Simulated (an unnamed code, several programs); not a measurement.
CdHgO₂ as one 4-atom ordering (P-4m2) on the zincblende lattice, relaxed with r2SCAN in the unnamed code (plane waves, PAW): the symmetry is P-4m2 (No. 115, tetragonal); conventional cell a = 3.641 Å, c = 5.133 Å, 17.01 Å³ an atom. Cd has 4 O at 2.19 Å; O has 2 Cd at 2.19 Å and 2 Hg at 2.26 Å; Hg has 4 O at 2.26 Å. The cell was then scaled with its shape and fractional coordinates held, which makes it stiffer than a relaxed compression. No spin polarisation and no zero-point or thermal motion; the cell was built from a prototype and may be hypothetical.

| V (Å³/atom) | E (meV/atom) |
| --- | --- |
| 15.993 | 21.93 |
| 17.014 | 0.00 |
| 17.525 | 4.63 |
| 18.035 | 17.49 |

(1) Pass a cubic E = c₀ + c₁u + c₂u² + c₃u³, with u = V − 17.142 Å³, through these points.

(2) Where is the minimum, and what bulk modulus follows?

(3) Predict the energy and the pressure at the withheld volume, 16.504 Å³.

Answers

(1) c₀ = 0.30, c₁ = +4.666, c₂ = 18.134, c₃ = -2.0136 (meV and Å³).

(2) dE/du = 0 at u = -0.126, so V₀ = 17.02 Å³. B = V₀ d²E/dV² = 17.02 × (2c₂ + 6c₃u) = 17.02 × 37.791 = 643 meV/Å³, and 1 meV/Å³ is 0.16022 GPa: 103 GPa. A third-order Birch-Murnaghan fit to all five points gives 17.01 Å³ and 102 GPa.

(3) With u = -0.638: E ≈ 5.23 meV and P = −dE/dV ≈ +3.35 GPa. The run gives 5.16 meV and, from its stress, +3.34 GPa.

Timing: 5 of the runs behind this (r2SCAN single point; inputs of 4 atoms) needed 7.1 to 7.7 s of wall time each (median 7.5 s), on 2 threads of Arm Neoverse V1. Launch command: `dft run input.yaml --threads 2 --pin off --max-ram 2764MiB --backend cpu --events-out ev --progress --plain --runs-dir out`. The hosts were shared, so the times are rough. The unnamed code was a development build.
